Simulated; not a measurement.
# A two-dimensional sheet of GaN of the honeycomb type: a line through a two-coordinate scan

Aim: follow the energy of a two-dimensional sheet of GaN of the honeycomb type (2 atoms in the cell) along one coordinate, lattice constant a of the sheet (both vectors scaled alike), with the other held at buckling: height of Ga1 above N2 = 0.143 Å.

Method: DFT PBE, scalar-relativistic, plane waves, PAW.

28 further runs of the same task are left out: 28 set aside as unsound or not needed.

### Step 1. The system as given

It takes space group P3m1 (No. 156, trigonal). Conventional cell: a = 2.971 Å, b = 2.971 Å, c = 28.000 Å, α = 90.00°, β = 90.00°, γ = 120.00°. Ga (site symmetry 3m) has 3 N at 1.72 Å as nearest neighbours. Around N (site symmetry 3m) lie 3 Ga at 1.72 Å.

Structure file:

```xyz
2
Lattice="2.9710 0.0000 0.0000 -1.4855 2.5730 0.0000 0.0000 0.0000 28.0000" Properties=species:S:1:pos:R:3 pbc="T T T"
Ga    0.0000    1.7153   14.0715
N     1.4855    0.8577   13.9285
```

This is the geometry of the first run shown, built on a cell relaxed beforehand with the same method.

### Step 2. What is varied

Atoms count from 1 in the order of the input.

The lattice constant and the buckling of a sheet are varied, nothing relaxed.

The axes are (1) lattice constant a of the sheet (both vectors scaled alike): 8 values from 2.971 to 3.405 Å; (2) buckling: height of Ga1 above N2: 8 values from 0.000 to 1.000 Å.

Nothing else is relaxed. Points are written as (first, second).

### Step 3. Grid point (2.971 Å, 0.143 Å)

The sheet is isolated along c: the input cuts the Coulomb interaction between periodic copies.

File input.yaml:

```yaml
crystal:
  lattice:
    - [2.971, 0.0, 0.0]
    - [-1.4855, 2.5729614747, 0.0]
    - [0.0, 0.0, 28.0]
  atoms:
    - { symbol: Ga, position: [0.3333333333, 0.6666666667, 0.5025535714] }
    - { symbol: "N", position: [0.6666666667, 0.3333333333, 0.4974464286] }
  periodic: [true, true, false]
basis:
  ecutwfc: 420
kpoints:
  mp_grid: { grid: [12, 12, 1] }
hamiltonian:
  xc: pbe
  pseudopotentials: { kind: paw, paw: { folder: soft_1 } }
scf:
  occupations: { method: gaussian, width: 0.02 }
output:
  forces: true
  stress: true
  eigenvalues: true
```

The run is started by

```bash
dft run input.yaml --threads 1 --pin off --max-ram 3072MiB --backend cpu --events-out ev --progress --plain --runs-dir out
```

What it wrote, cut to the lines that bear on the results:

```text
Warning: RAYON_NUM_THREADS=1 ignored (pool sized by the plan → 1); use --threads N
[...]
Pseudopotentials: kind: paw
Pseudopotential: Ga, paw, valence charge 13, recommended cutoff 420 eV (normal), <dir>
Pseudopotential: N, paw, valence charge 5, recommended cutoff 420 eV (normal), <dir>
Functional definition: PBE
[...]
Crystal: 2 atoms, lattice volume = 214.040 Å³
Basis set: ecut = 420 eV, 4077 PW (Γ), exchange–correlation on 40×40×384 points (8 copies of the dense FFT grid, shifted against one another)
Bands: 13, of which v1, the nominal top of the filled ones, is band 9 counted from 1 (8 counted from 0)
Symmetry: 6 space group operations
Space group: P3m1 (ITA 156), of the structure as read, at distance tolerance 6.0e-5 Å
k-points: 19 of 144 (time reversal used)
[...]
SCF iter   1: F=—  HF=-4169.891885 eV  |F-HF|=—  |Δ(HF+E_count)|=         —  Δρ=6.63e-2  dr2=1.16e1  ethr=3.10e-3  ⟨swp⟩=11.0  Hψ=2239  notcnv=0
[...]
SCF iter  11: F=-4166.411696 eV  HF=-4166.411696 eV  |F-HF|=6.97e-9  |Δ(HF+E_count)|=   4.85e-8  Δρ=1.27e-6  dr2=4.14e-9  ethr=5.56e-10  ⟨swp⟩=10.9  Hψ=2094  notcnv=0
[...]
SCF converged after 11 iterations
Free energy (F): -4166.411696 eV
[...]
E sigma→0 (E₀):  -4166.411696 eV
Fermi energy:    -3.491953 eV
[...]
--- Forces (eV/Å), atoms counted from 1 ---
  atom   1  Ga     0.00000000    -0.00000000    -0.05713801
  atom   2  N      0.00000000    -0.00000000     0.05707377
[...]
--- 2D stress c σ (N/m, compression-positive) ---
       22.560010      -0.000000       0.000000
       -0.000000      22.560010       0.000000
        0.000000       0.000000       0.000000
  P = ½ c Tr σ = 22.5600 N/m
--- Band table (eV; the first three rows and the last of 19) ---
  k-point 0: bands = ["-21.5224", "-18.4992", "-18.4992", "-17.8508", "-17.8508", "-17.2604", "-8.5905", "-4.7523", "-4.7523", "-2.2317 (-2.2317°)", "-0.5262 (-0.5526°)", "-0.0418", "0.4611"]
[...]
  ° read free of the cell's end (the report's vacuum.weakly_bound_levels)
  °? not known for the slab's own: over its row's bound_up_to_ev there, or no deeper under its free states than its continued_xc_part_ev in size
```

It took 13 s on 1 thread of Arm Neoverse N1, shared host; peak memory 0.36 GiB.

This gives gap on the mesh 2.52 eV; ionisation potential 4.25 eV (top face), 5.25 eV (bottom face); electron affinity 1.73 eV (top face), 2.73 eV (bottom face).

### Step 4. Grid point (3.033 Å, 0.143 Å)

Changes to input.yaml since step 3:

```diff
@@ -2,4 +2,4 @@
   lattice:
-    - [2.971, 0.0, 0.0]
-    - [-1.4855, 2.5729614747, 0.0]
+    - [3.033, 0.0, 0.0]
+    - [-1.5165, 2.6266550497, 0.0]
     - [0.0, 0.0, 28.0]
@@ -22 +22,5 @@
   eigenvalues: true
+  write_density: true
+  write_potential: true
+  elf: true
+  volumetric_format: npy
```

The run is started by

```bash
dft run input.yaml --threads 1 --pin off --max-ram 3072MiB --backend cpu --events-out ev --progress --plain --runs-dir out
```

What it wrote, cut to the lines that bear on the results:

```text
Warning: RAYON_NUM_THREADS=1 ignored (pool sized by the plan → 1); use --threads N
[...]
[... 4 set-up lines as earlier in the session ...]
[...]
Crystal: 2 atoms, lattice volume = 223.066 Å³
Basis set: ecut = 420 eV, 4305 PW (Γ), exchange–correlation on 48×48×384 points (8 copies of the dense FFT grid, shifted against one another)
Bands: 13, of which v1, the nominal top of the filled ones, is band 9 counted from 1 (8 counted from 0)
[... 1 set-up line as earlier in the session ...]
Space group: P3m1 (ITA 156), of the structure as read, at distance tolerance 6.1e-5 Å
k-points: 19 of 144 (time reversal used)
[...]
SCF iter   1: F=—  HF=-4170.052746 eV  |F-HF|=—  |Δ(HF+E_count)|=         —  Δρ=6.31e-2  dr2=1.12e1  ethr=3.10e-3  ⟨swp⟩=10.2  Hψ=2190  notcnv=0
[...]
SCF iter  11: F=-4166.784779 eV  HF=-4166.784779 eV  |F-HF|=6.14e-9  |Δ(HF+E_count)|=   1.53e-8  Δρ=1.31e-6  dr2=3.02e-9  ethr=5.56e-10  ⟨swp⟩=16.6  Hψ=2892  notcnv=0
[...]
WARN: The output density's exchange-correlation potential varies sharply where the density is thin. Do not read a vacuum level from v_tot or v_xc, or from such a field of the output density. On a cell that repeats whose density bears no net charge and no dipole along the vacuum's axis use [...]
SCF converged after 11 iterations
Free energy (F): -4166.784779 eV
[...]
E sigma→0 (E₀):  -4166.784779 eV
Fermi energy:    -3.717826 eV
[...]
--- Forces (eV/Å), atoms counted from 1 ---
  atom   1  Ga     0.00000000    -0.00000000    -0.23397099
  atom   2  N      0.00000000    -0.00000000     0.23395729
[...]
--- 2D stress c σ (N/m, compression-positive) ---
       14.816789       0.000000       0.000000
        0.000000      14.816789       0.000000
        0.000000       0.000000       0.000000
  P = ½ c Tr σ = 14.8168 N/m
--- Band table (eV; the first three rows and the last of 19) ---
  k-point 0: bands = ["-21.2357", "-18.5237", "-18.5237", "-18.0073", "-18.0073", "-17.4065", "-8.4032", "-5.0188", "-5.0188", "-2.4169 (-2.4169°)", "-0.5840 (-0.5967°)", "-0.0463", "0.3895"]
[...]
  ° read free of the cell's end (the report's vacuum.weakly_bound_levels)
```

Wall time 18 s (1 thread of Arm Neoverse N1, shared host); peak memory 0.39 GiB.

This gives gap on the mesh 2.60 eV; ionisation potential 4.54 eV (top face), 5.50 eV (bottom face); electron affinity 1.94 eV (top face), 2.89 eV (bottom face).

Density in a lattice plane of the grid's cell (edges 3.03 and 28.00 Å, at 0.333 of the third edge), which holds N.

Ten even steps from '0' (0.00 e/Å³) to '9' (3.42 e/Å³):
```
000000
000000
000000
000000
000000
000000
000000
000000
000000
111696
000000
000000
000000
000000
000000
000000
000000
000000
000000
000000
```
Columns run along the first of these edges and rows up along the second, over one cell in 6 and 20 even steps from the bottom left corner. Atoms in the plane (fractional): N at (0.67, 0.50).

ELF in the same plane.

Values, 12 rows by 6 columns:
```
0.00 0.00 0.00 0.00 0.00 0.00
0.00 0.00 0.00 0.00 0.00 0.00
0.00 0.00 0.00 0.00 0.00 0.00
0.00 0.00 0.00 0.00 0.00 0.00
0.03 0.02 0.03 0.06 0.08 0.06
0.42 0.22 0.44 0.75 0.08 0.73
0.01 0.01 0.01 0.06 0.09 0.06
0.00 0.00 0.00 0.00 0.00 0.00
0.00 0.00 0.00 0.00 0.00 0.00
0.00 0.00 0.00 0.00 0.00 0.00
0.00 0.00 0.00 0.00 0.00 0.00
0.00 0.00 0.00 0.00 0.00 0.00
```
Columns run along the first of these edges and rows up along the second, over one cell in 6 and 12 even steps from the bottom left corner. Atoms in the plane (fractional): N at (0.67, 0.50).

Both are smooth fields of the valence electrons: close to the nuclei they are not physical.

The highest ELF values outside the cores: 0.84 in the shell around N, 0.6 Å from N.

### Step 5. Point (3.095 Å, 0.143 Å)

Changes to input.yaml since step 4:

```diff
@@ -2,4 +2,4 @@
   lattice:
-    - [3.033, 0.0, 0.0]
-    - [-1.5165, 2.6266550497, 0.0]
+    - [3.095, 0.0, 0.0]
+    - [-1.5475, 2.6803486247, 0.0]
     - [0.0, 0.0, 28.0]
@@ -22,5 +22 @@
   eigenvalues: true
-  write_density: true
-  write_potential: true
-  elf: true
-  volumetric_format: npy
```

The run is started by

```bash
dft run input.yaml --threads 1 --pin off --max-ram 3072MiB --backend cpu --events-out ev --progress --plain --runs-dir out
```

What it wrote, cut to the lines that bear on the results:

```text
[...]
SCF converged after 11 iterations
Free energy (F): -4167.022105 eV
[...]
E sigma→0 (E₀):  -4167.022105 eV
Fermi energy:    -3.949979 eV
[...]
--- Forces (eV/Å), atoms counted from 1 ---
  atom   1  Ga    -0.00000000     0.00000000    -0.36268265
  atom   2  N      0.00000000     0.00000000     0.36280873
[...]
--- 2D stress c σ (N/m, compression-positive) ---
        8.539487       0.000000       0.000000
        0.000000       8.539487       0.000000
        0.000000       0.000000       0.000000
  P = ½ c Tr σ = 8.5395 N/m
--- Band table (eV; the first three rows and the last of 19) ---
  k-point 0: bands = ["-20.9735", "-18.5714", "-18.5714", "-18.1672", "-18.1672", "-17.5504", "-8.2275", "-5.2484", "-5.2484", "-2.6517", "-0.6485 (-0.6547°)", "-0.0493", "0.3116"]
[...]
  ° read free of the cell's end (the report's vacuum.weakly_bound_levels)
```

It took 15 s on 1 thread of Arm Neoverse N1, shared host; peak memory 0.38 GiB.

This gives gap on the mesh 2.60 eV; ionisation potential 4.79 eV (top face), 5.70 eV (bottom face); electron affinity 2.20 eV (top face), 3.11 eV (bottom face).

### Step 6. Changed: basis.precision f64, eigensolver.kind davidson, ecutwfc left out

Changes to input.yaml since step 5:

```diff
@@ -10,3 +10,3 @@
 basis:
-  ecutwfc: 420
+  precision: f64
 kpoints:
@@ -18,5 +18,6 @@
   occupations: { method: gaussian, width: 0.02 }
+  eigensolver: { kind: davidson }
 output:
   forces: true
+  eigenvalues: true
   stress: true
-  eigenvalues: true
```

The run is started by

```bash
dft run input.yaml --threads 1 --pin off --max-ram 3072MiB --backend cpu --events-out ev --progress --plain --runs-dir out
```

What it wrote, cut to the lines that bear on the results:

```text
Warning: RAYON_NUM_THREADS=1 ignored (pool sized by the plan → 1); use --threads N
[...]
[... 4 set-up lines as earlier in the session ...]
[...]
Crystal: 2 atoms, lattice volume = 232.279 Å³
Basis set: ecut = 420 eV, 4497 PW (Γ), exchange–correlation on 48×48×384 points (8 copies of the dense FFT grid, shifted against one another)
Bands: 13, of which v1, the nominal top of the filled ones, is band 9 counted from 1 (8 counted from 0)
[... 2 set-up lines as earlier in the session ...]
k-points: 19 of 144 (time reversal used)
[...]
SCF iter   1: F=—  HF=-4170.097956 eV  |F-HF|=—  |Δ(HF+E_count)|=         —  Δρ=6.05e-2  dr2=1.09e1  ethr=6.03e-2  ⟨swp⟩=2.0  Hψ=1303  notcnv=0
[...]
SCF iter  11: F=-4167.022105 eV  HF=-4167.022105 eV  |F-HF|=2.83e-8  |Δ(HF+E_count)|=   2.72e-7  Δρ=4.65e-6  dr2=4.11e-8  ethr=1.18e-9  ⟨swp⟩=5.3  Hψ=820  notcnv=0  defer=8
[...]
SCF converged after 11 iterations
Free energy (F): -4167.022105 eV
[...]
E sigma→0 (E₀):  -4167.022105 eV
Fermi energy:    -3.949977 eV
[...]
--- Forces (eV/Å), atoms counted from 1 ---
  atom   1  Ga    -0.00000000     0.00000000    -0.36250351
  atom   2  N     -0.00000000     0.00000000     0.36285107
[...]
--- 2D stress c σ (N/m, compression-positive) ---
        8.539884       0.000000       0.000000
        0.000000       8.539884       0.000000
        0.000000       0.000000       0.000000
  P = ½ c Tr σ = 8.5399 N/m
--- Band table (eV; the first three rows and the last of 19) ---
  k-point 0: bands = ["-20.9735", "-18.5715", "-18.5715", "-18.1672", "-18.1672", "-17.5504", "-8.2275", "-5.2483", "-5.2483", "-2.6517", "-0.6486 (-0.6548°)", "-0.0492", "0.3117"]
[...]
  ° read free of the cell's end (the report's vacuum.weakly_bound_levels)
```

Wall time 22 s (1 thread of Arm Neoverse N1, shared host); peak memory 0.38 GiB.

```csv
run,ending,energy change,gap (eV),force (eV/Å),cycles,time
step 5,converged,0,2.60,0.36,11,15 s
variant,converged,0.0 meV/atom,2.60,0.36,11,22 s
```

Energy and cycle count are those of the reference, so the change (arithmetic precision and solver) left the result and the number of cycles as they were. Cost: 22 s against 15 s.

[end of part 1 of 2]
